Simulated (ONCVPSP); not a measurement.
# Pseudopotential generation for Nd: ONCV, PBEsol

Aim: build the potential from the settings below, then test how well it stands in for the atom: other configurations, scattering, ghost states and the plane-wave cutoff that it needs.

Program: ONCVPSP 4.0.1. Reference atom: PBEsol, scalar-relativistic, spherical and spin-unpolarised. All values are calculated.

### Step 1. The design

Typed settings, in words:

```json
{"element": "neodymium (Nd, Z = 60)", "type": "optimised norm-conserving Vanderbilt (ONCV)", "frozen core": "[Kr]", "valence charge": "24", "reference configuration": "4d10 4f4 5s2 5p6 6s1.5 (charge +0.5)", "partial waves": "5s+6s: rc 2.50 bohr, ncon 4, nbas 8, qcut 6.3 1/bohr, 2 projectors; 5p: rc 2.15 bohr, ncon 4, nbas 7, qcut 8.2 1/bohr, 2 projectors, debl 2.3 Ha; 4d: rc 0.85 bohr, ncon 3, nbas 7, qcut 17.8 1/bohr, 2 projectors, debl 2.5 Ha; 4f: rc 0.85 bohr, ncon 4, nbas 8, qcut 23.3 1/bohr, local", "local potential": "the f channel", "core correction": "polynomial model core, fcfact 0.25"}
```

The nodes and maxima of the atom's own shells, from an earlier all-electron run, set the scale for the radii.

All-electron outer shells of the reference configuration (PBEsol, scalar-relativistic, ld1.x):

| shell | level (eV) | outermost node (bohr) | outermost maximum (bohr) |
| --- | --- | --- | --- |
| 4d | -119.38 | 0.29 | 0.62 |
| 5s | -43.34 | 0.72 | 1.32 |
| 5p | -24.95 | 0.77 | 1.50 |
| 6s | -5.80 | 1.77 | 3.64 |
| 4f | -4.60 | – | 0.67 |
| 5d | -4.52 | 0.88 | 2.21 |
| 6p | -3.15 | 2.12 | 4.68 |

### Step 2. Generating the potential

File Nd.dat:

```
# ATOM AND REFERENCE CONFIGURATION
# atsym  z   nc   nv     iexc    psfile
  Nd 60.00    8    5  -116133      upf
#
#   n    l    f
    1    0    2.00
    2    0    2.00
    2    1    6.00
    3    0    2.00
    3    1    6.00
    3    2   10.00
    4    0    2.00
    4    1    6.00
    4    2   10.00
    4    3    4.00
    5    0    2.00
    5    1    6.00
    6    0    1.50
#
# PSEUDOPOTENTIAL AND OPTIMIZATION
# lmax
    3
#
#   l,   rc,      ep,       ncon, nbas, qcut
    0    2.50    0.00    4    8    6.30
    1    2.15    0.00    4    7    8.20
    2    0.85    0.00    3    7   17.80
    3    0.85    0.00    4    8   23.30
#
# LOCAL POTENTIAL
# lloc, lpopt,  rc(5),   dvloc0
    3    5    0.85    0.00
#
# VANDERBILT-KLEINMAN-BYLANDER PROJECTORs
# l, nproj, debl
    0    2    3.10
    1    2    2.30
    2    2    2.50
    3    0    0.40
#
# MODEL CORE CHARGE
# icmod, fcfact, rcfact
    1    0.25    0.00
#
# LOG DERIVATIVE ANALYSIS
# epsh1, epsh2, depsh
   -6.00    5.00    0.04
#
# OUTPUT GRID
# rlmax, drl
    6.00    0.01
#
# TEST CONFIGURATIONS
# ncnf
    4
# nvcnf
#   n    l    f
    5
    4    2   10.00
    4    3    4.00
    5    0    2.00
    5    1    6.00
    6    0    2.00
#
    5
    4    2   10.00
    4    3    4.00
    5    0    2.00
    5    1    6.00
    6    0    1.00
#
    5
    4    2   10.00
    4    3    4.00
    5    0    2.00
    5    1    6.00
    6    0    0.00
#
    5
    4    2   10.00
    4    3    3.00
    5    0    2.00
    5    1    6.00
    6    0    0.00
#
```

Command:

```
$ oncvpsp.x < Nd.dat > Nd.out
```

The output, Nd.out (without the consistency checks and plot data):

```text
ONCVPSP  (Optimized Norm-Conservinng Vanderbilt PSeudopotential)
scalar-relativistic version 4.0.1

#   n    l    f        energy (Ha)
    1    0    2.00    -1.5944577E+03
    2    0    2.00    -2.5799049E+02
    2    1    6.00    -2.3066471E+02
    3    0    2.00    -5.6044013E+01
    3    1    6.00    -4.7427610E+01
    3    2   10.00    -3.5469320E+01
    4    0    2.00    -1.1219496E+01
    4    1    6.00    -8.3973107E+00
    4    2   10.00    -4.3871216E+00
    4    3    4.00    -1.6912971E-01
    5    0    2.00    -1.5927584E+00
    5    1    6.00    -9.1675114E-01
    6    0    1.50    -2.1314397E-01

Reference configufation results
  iterations    34
  all-electron total energy (Ha)   -9.62038319D+03

Begin loop to  construct optimized pseudo wave functions
and semi-local pseudopoentials for all angular momenta

Calculating optimized projector #   1

 for l=   0

    Fraction of norm inside rc  0.966816
    Optimizing pswf for qcut=   6.30 a_B^-1,  ecut=  19.87 Ha
    Residual kinetic energy error=  1.16D-08 Ha

    Energy error per electron        Cutoff
         Ha          eV             Ha
         0.01000     0.27211        7.63
         0.00100     0.02721       10.60
         0.00010     0.00272       12.99
         0.00001     0.00027       15.03

Calculating optimized projector #   2

 for l=   0

    Fraction of norm inside rc  0.085599
    Optimizing pswf for qcut=   6.30 a_B^-1,  ecut=  19.87 Ha
    Residual kinetic energy error=  7.82D-09 Ha

    Energy error per electron        Cutoff
         Ha          eV             Ha
         0.01000     0.27211        5.60
         0.00100     0.02721        9.63
         0.00010     0.00272       12.60
         0.00001     0.00027       14.97

   Wellstate for l =  1  n =  7
     eigenvalue =   1.3832
     asymptotic potential =   1.8832
     half-point radius =  4.1451

Calculating optimized projector #   1

 for l=   1

    Fraction of norm inside rc  0.788730
    Optimizing pswf for qcut=   8.19 a_B^-1,  ecut=  33.56 Ha
    Residual kinetic energy error=  1.97D-08 Ha

    Energy error per electron        Cutoff
         Ha          eV             Ha
         0.01000     0.27211       12.93
         0.00100     0.02721       18.27
         0.00010     0.00272       22.41
         0.00001     0.00027       25.99

Calculating optimized projector #   2

 for l=   1

    Fraction of norm inside rc  0.112005
    Optimizing pswf for qcut=   8.19 a_B^-1,  ecut=  33.56 Ha
    Residual kinetic energy error=  1.92D-08 Ha

    Energy error per electron        Cutoff
         Ha          eV             Ha
         0.01000     0.27211       12.88
         0.00100     0.02721       18.48
         0.00010     0.00272       22.74
         0.00001     0.00027       26.33

WARNING wellstate: negative energy specified for n= 5 l=  2
WARNING scattering state with energy  0.25000000
WARNING will be used for the first projector

   Wellstate for l =  2  n =  5
     eigenvalue =   0.2500
     asymptotic potential =   0.7500
     half-point radius =  2.0428

Calculating optimized projector #   1

 for l=   2

    Fraction of norm inside rc  0.735571
    Optimizing pswf for qcut=  17.78 a_B^-1,  ecut= 158.02 Ha
    Residual kinetic energy error=  7.46D-08 Ha

    Energy error per electron        Cutoff
         Ha          eV             Ha
         0.01000     0.27211       74.38
         0.00100     0.02721       92.11
         0.00010     0.00272      108.11
         0.00001     0.00027      121.05

Calculating optimized projector #   2

 for l=   2

    Fraction of norm inside rc  0.052441
    Optimizing pswf for qcut=  17.78 a_B^-1,  ecut= 158.02 Ha
    Residual kinetic energy error=  1.34D-08 Ha

    Energy error per electron        Cutoff
         Ha          eV             Ha
         0.01000     0.27211       62.17
         0.00100     0.02721       81.79
         0.00010     0.00272      100.05
         0.00001     0.00027      116.55

Calculating optimized projector #   1

 for l=   3

    Fraction of norm inside rc  0.437304
    Optimizing pswf for qcut=  23.29 a_B^-1,  ecut= 271.28 Ha
    Residual kinetic energy error=  2.36D-05 Ha

    Energy error per electron        Cutoff
         Ha          eV             Ha
         0.01000     0.27211      155.99
         0.00100     0.02721      185.83
         0.00010     0.00272      213.52

Construct Vanderbilt / Kleinmman-Bylander projectors

B matrix Hermiticity error, ll=   0
   1   2    9.9297E-05

  Orthonormal projector coefficients  2.5122E+01  3.1896E+00

B matrix Hermiticity error, ll=   1
   1   2   -2.1207E-04

  Orthonormal projector coefficients  1.6097E+01  9.7390E-01

B matrix Hermiticity error, ll=   2
   1   2    1.3159E-03

  Orthonormal projector coefficients  6.6410E+01  1.5392E+01

Model core correction analysis
  based on d2Exc/dn_idn_j

d2excae - all-electron derivatives

   -3.006100D-02   -1.933386D-02   -6.815136D-03   -4.253610D-03
   -6.380258D-04
   -1.933425D-02   -1.691614D-02   -1.325115D-02   -1.030400D-02
   -8.708469D-04
   -6.815387D-03   -1.320356D-02   -2.477076D-02   -2.138875D-02
   -1.129644D-03
   -4.254579D-03   -1.026983D-02   -2.149738D-02   -2.104597D-02
   -8.492934D-04
   -6.393311D-04   -1.055438D-03   -1.512426D-03   -1.548098D-03
   -2.297193D-04

d2excps - pseudofunction derivatives with no core correction

   -4.634549D-02   -2.989291D-02   -1.134483D-02   -4.672147D-03
   -1.056847D-03
   -2.989364D-02   -2.312431D-02   -1.571667D-02   -1.120105D-02
   -1.077771D-03
   -1.134525D-02   -1.566916D-02   -2.238820D-02   -2.067494D-02
   -1.009796D-03
   -4.673143D-03   -1.116682D-02   -2.078340D-02   -2.174004D-02
   -8.050468D-04
   -1.058167D-03   -1.262472D-03   -1.392551D-03   -1.503900D-03
   -2.188786D-04

rms 2nd derivative error    4.856017E-03

Polynomial model core charge

d2excps - pseudofunction derivatives with core correction

   -3.307157D-02   -2.184835D-02   -9.193927D-03   -4.138381D-03
   -8.389652D-04
   -2.184876D-02   -1.804449D-02   -1.413459D-02   -1.070731D-02
   -9.197675D-04
   -9.194243D-03   -1.408707D-02   -2.155073D-02   -2.029558D-02
   -9.266181D-04
   -4.139350D-03   -1.067308D-02   -2.040401D-02   -2.155431D-02
   -7.662182D-04
   -8.402732D-04   -1.104445D-03   -1.309327D-03   -1.464996D-03
   -2.108996D-04

rms 2nd derivative error    1.405879E-03

Pseudoatom total energy -259.579606

Diagnostic tests using Vanderbilt-Kleinman-Bylander pseudopotentials
  1 or more projectors used as specified by nproj input data

   l    rcore       rmatch      e in        delta e   norm test  slope test

   0   2.5116556   2.5879149  -1.5927584   0.0000011   1.0001278   1.0001205
   0   2.5116556   2.5879149  -0.2131440   0.0000009   1.0000176   1.0000139

   1   2.1627712   2.2284376  -0.9167511  -0.0000023   1.0000719   1.0000804
   1   2.1627712   2.2284376   1.3832489   0.0000287   1.0002282   1.0002282

   2   0.8506004   0.8764265  -4.3871216   0.0001747   1.0002818   1.0004336
   2   0.8506004   0.8764265   0.2500000   0.0006758   1.0010784   1.0010784

   3   0.8506004   0.8764265  -0.1691297   0.0001954   1.0000778   0.9997874

 Testing for bound ghosts
   n   l    E NL Schr. Eq   E Basis Diag.   E Cutoff

       0                      -42.131582     42.00  WARNING - GHOST(-)
       0                       -4.924190     42.00  WARNING - GHOST(-)
   1   0       -1.592757       -1.592290     42.00
   2   0       -0.213143       -0.199604     42.00

       1                      -27.841161     47.67  WARNING - GHOST(-)
   2   1       -0.916753       -0.916682     47.67

   3   2       -4.386947       -4.386459    357.42

 Testing for highly-localized positive-energy ghosts
       l    <radius>/rc     E Basis Diag.   E Cutoff

       1        0.915834        7.290985     47.67  WARNING - GHOST(+)

       2        0.691371      107.345402    357.42  WARNING - GHOST(+)

Test configuration 0

   n   l     f        eae           eps        diff
   1   0  2.0000-1594.45766353
   2   0  2.0000 -257.99049404
   2   1  6.0000 -230.66470816
   3   0  2.0000  -56.04401346
   3   1  6.0000  -47.42760990
   3   2 10.0000  -35.46931967
   4   0  2.0000  -11.21949582
   4   1  6.0000   -8.39731070
   4   2 10.0000   -4.38712160   -4.38694687    1.75D-04
   4   3  4.0000   -0.16912971   -0.16893432    1.95D-04
   5   0  2.0000   -1.59275835   -1.59275729    1.06D-06
   5   1  6.0000   -0.91675114   -0.91675340   -2.26D-06
   6   0  1.5000   -0.21314397   -0.21314309    8.82D-07

    Total energies and differences
      AE_ref= -9.62038319D+03  AE_tst= -9.62038319D+03  dif=  0.00D+00
      PS_ref= -2.59579606D+02  PS_tst= -2.59579606D+02  dif= -7.39D-13
      PSP excitation error=  7.39D-13

Test configuration 1

   n   l     f        eae           eps        diff
   1   0  2.0000-1594.35386817
   2   0  2.0000 -257.88714703
   2   1  6.0000 -230.56129286
   3   0  2.0000  -55.94130990
   3   1  6.0000  -47.32489188
   3   2 10.0000  -35.36654079
   4   0  2.0000  -11.11653033
   4   1  6.0000   -8.29424768
   4   2 10.0000   -4.28389159   -4.28367027    2.21D-04
   4   3  4.0000   -0.06566345   -0.06542485    2.39D-04
   5   0  2.0000   -1.48795815   -1.48803092   -7.28D-05
   5   1  6.0000   -0.81206684   -0.81203733    2.95D-05
   6   0  2.0000   -0.12937287   -0.12937777   -4.90D-06

    Total energies and differences
      AE_ref= -9.62038319D+03  AE_tst= -9.62046890D+03  dif= -8.57D-02
      PS_ref= -2.59579606D+02  PS_tst= -2.59665031D+02  dif= -8.54D-02
      PSP excitation error= -2.80D-04

Test configuration 2

   n   l     f        eae           eps        diff
   1   0  2.0000-1594.57217656
   2   0  2.0000 -258.10436890
   2   1  6.0000 -230.77866141
   3   0  2.0000  -56.15709664
   3   1  6.0000  -47.54070945
   3   2 10.0000  -35.58249259
   4   0  2.0000  -11.33284411
   4   1  6.0000   -8.51076578
   4   2 10.0000   -4.50075488   -4.50071247    4.24D-05
   4   3  4.0000   -0.28283814   -0.28273923    9.89D-05
   5   0  2.0000   -1.70791753   -1.70784839    6.91D-05
   5   1  6.0000   -1.03150051   -1.03152880   -2.83D-05
   6   0  1.0000   -0.30127774   -0.30126687    1.09D-05

    Total energies and differences
      AE_ref= -9.62038319D+03  AE_tst= -9.62025469D+03  dif=  1.29D-01
      PS_ref= -2.59579606D+02  PS_tst= -2.59451132D+02  dif=  1.28D-01
      PSP excitation error=  3.18D-05

Test configuration 3

   n   l     f        eae           eps        diff
   1   0  2.0000-1594.82882118
   2   0  2.0000 -258.35933205
   2   1  6.0000 -231.03381173
   3   0  2.0000  -56.41006597
   3   1  6.0000  -47.79371789
   3   2 10.0000  -35.83568739
   4   0  2.0000  -11.58637017
   4   1  6.0000   -8.76453314
   4   2 10.0000   -4.75491320   -4.75550940   -5.96D-04
   4   3  4.0000   -0.53655357   -0.53688413   -3.31D-04
   5   0  2.0000   -1.96473203   -1.96455477    1.77D-04
   5   1  6.0000   -1.28609679   -1.28616421   -6.74D-05

    Total energies and differences
      AE_ref= -9.62038319D+03  AE_tst= -9.61986180D+03  dif=  5.21D-01
      PS_ref= -2.59579606D+02  PS_tst= -2.59058167D+02  dif=  5.21D-01
      PSP excitation error= -4.41D-05

Test configuration 4

   n   l     f        eae           eps        diff
   1   0  2.0000-1595.46271288
   2   0  2.0000 -259.01627459
   2   1  6.0000 -231.68729606
   3   0  2.0000  -57.09855595
   3   1  6.0000  -48.48147034
   3   2 10.0000  -36.52064644
   4   0  2.0000  -12.25417228
   4   1  6.0000   -9.42587694
   4   2 10.0000   -5.40446257   -5.41626698   -1.18D-02
   4   3  3.0000   -1.13310750   -1.13982877   -6.72D-03
   5   0  2.0000   -2.48034646   -2.48812337   -7.78D-03
   5   1  6.0000   -1.76675943   -1.76314142    3.62D-03

    Total energies and differences
      AE_ref= -9.62038319D+03  AE_tst= -9.61903534D+03  dif=  1.35D+00
      PS_ref= -2.59579606D+02  PS_tst= -2.58230041D+02  dif=  1.35D+00
      PSP excitation error= -1.71D-03
```

Wall time 5.1 s (1 thread of AMD EPYC 9R45, shared host).

The projector energies used in the d channel were -4.387, 0.250 Ha; the program set a typed value aside.

Partial waves on a coarse radial grid (AE all-electron, PS pseudo):

```tsv
r (bohr)	5s AE	5s PS
0.125	0.0742	0.0735
0.250	0.2389	0.1535
0.375	-0.3305	0.2457
0.500	-0.5192	0.3519
0.625	-0.2888	0.4682
0.750	0.0998	0.5869
0.875	0.4651	0.6982
1.000	0.7340	0.7918
1.125	0.8960	0.8594
1.250	0.9674	0.8958
1.375	0.9714	0.8996
1.500	0.9298	0.8736
1.625	0.8604	0.8231
1.750	0.7767	0.7552
1.875	0.6881	0.6774
2.000	0.6008	0.5963
2.125	0.5184	0.5170
2.250	0.4432	0.4429
2.375	0.3760	0.3759
2.500	0.3170	0.3169
2.625	0.2659	0.2658
2.750	0.2220	0.2220
2.875	0.1847	0.1847
3.000	0.1532	0.1532
3.125	0.1268	0.1268
3.250	0.1047	0.1047
```

Densities times 4π (e/bohr³); a dash where the program caps the true core:

```tsv
r (bohr)	pseudo valence	true core	model core
0.125	3.128	–	84.2
0.375	65.4	214	71.01
0.625	56.08	44.92	36.08
0.875	20.59	8.561	8.497
1.125	8.41	1.128	1.128
1.375	4.638	0.1317	0.1317
1.625	2.718	0.01476	0.01476
1.875	1.514	0.001627	0.001627
2.125	0.8112	0.0001801	0.0001801
2.375	0.4356	2.008e-05	2.008e-05
2.625	0.2436	2.287e-06	2.287e-06
2.875	0.1461	2.415e-07	2.415e-07
3.125	0.0953	0	0
```

### Step 3. The configuration tests of the same run

4 tests are set aside: for configurations with 4f electrons this program's all-electron energy can differ from that of ld1.x by tens of meV, so the printed difference can't be read as the potential's error alone.

### Step 4. Logarithmic derivatives

Taken from the files of the generation run. The phase is arctan(r·R′/R) of the radial function R, unwrapped, with energies in Ha. A pole is an energy at which the radial function vanishes at the test radius. The pseudo phase is shifted by a multiple of π to meet the all-electron one at the reference energy. Levels narrower than the energy grid can be missing from the poles. The last column is the largest difference on the grid between −0.5 and +0.5 Ha.

```tsv
channel	radius (bohr)	reference (Ha)	poles AE	poles PS	window around the reference with phases within 0.05 rad (Ha)	largest difference near zero (rad)
s	2.54	-0.21	-1.45, 2.52	-4.92, -1.45, 2.52	-4.9 to 4.4	0.000
p	2.19	-0.92	-0.24	-0.24	the whole range	0.000
d	0.86	-4.39	0.34	0.34	the whole range	0.000
f	0.86	-0.17	4.40	4.63	the whole range	0.001
```

Phases (rad) along the scan:

```tsv
E (Ha)	f AE	f PS	s AE	s PS
-5.96	0.981	0.988	1.431	4.572
-5.40	0.921	0.929	1.421	4.562
-4.84	0.846	0.855	1.408	1.409
-4.28	0.748	0.757	1.392	1.393
-3.72	0.616	0.626	1.371	1.371
-3.16	0.438	0.449	1.338	1.338
-2.60	0.202	0.212	1.276	1.276
-2.04	-0.090	-0.083	1.050	1.050
-1.48	-0.402	-0.398	-1.544	-1.544
-0.92	-0.681	-0.680	-1.829	-1.829
-0.36	-0.902	-0.902	-2.102	-2.102
0.20	-1.067	-1.067	-3.153	-3.153
0.76	-1.191	-1.190	-4.275	-4.275
1.32	-1.286	-1.283	-4.533	-4.534
1.88	-1.360	-1.356	-4.639	-4.639
2.44	-1.420	-1.415	-4.704	-4.705
3.00	-1.471	-1.463	-4.759	-4.761
3.56	-1.514	-1.505	-4.821	-4.826
4.12	-1.553	-1.541	-4.925	-4.943
4.68	-1.588	-1.574	-5.249	-5.397
```

### Step 5. Plane-wave cutoff and ghosts

From the same output: the cutoffs (Ha) at which the residual kinetic energy of the hardest occupied pseudo-wave falls to 1 and 0.1 mHa per electron are 186 Ha and 214 Ha.

The program's own ghost test: GHOST(-) flagged for s at -1146.5 eV, s at -134.0 eV, p at -757.6 eV; GHOST(+) flagged for p at 198.4 eV, d at 2921.0 eV.

Cutoff (Ha) at which the first wave of each channel reaches a given error (Ha per electron):

```tsv
error	s	p	d	f
1.0e-02	7.6	12.9	74.4	156.0
3.2e-03	9.2	15.7	83.6	171.3
1.0e-03	10.6	18.3	92.1	185.8
3.2e-04	11.8	20.5	100.2	199.7
1.0e-04	13.0	22.4	108.1	213.5
3.2e-05	14.0	24.4	114.6	233.6
```

### Step 6. Summary of results

| quantity | value |
| --- | --- |
| cutoffs for 1 and 0.1 mHa per electron, occupied waves | 186 Ha and 214 Ha |
| bound ghosts | s at -1146.46 eV, s at -133.99 eV, p at -757.60 eV |
| GHOST(+) flags | p at 198 eV, d at 2921 eV |
| largest phase difference near zero energy, channels read | 0.001 rad |
| rms error of d²Exc/dn², without and with the model core | 4.86 and 1.41 mHa |
| projector energies reset by the program | d: -4.387, 0.250 Ha |

**Reading.** It has a bound ghost (s, p), a state that the atom doesn't have, and that rules the file out. By its cutoff, 186 Ha for the looser tolerance, it is very hard. At the looser tolerance the 4f wave is the slowest; 4d needs 92 Ha. Near zero energy the phases of the channels with partial waves agree within 0.001 rad. The pseudo curves have a pole with no partner nearby in the atom's: s at -4.92 Ha. The program also flags highly localised states, GHOST(+) (p, d). These are tests on the free atom; a crystal test is still owed.
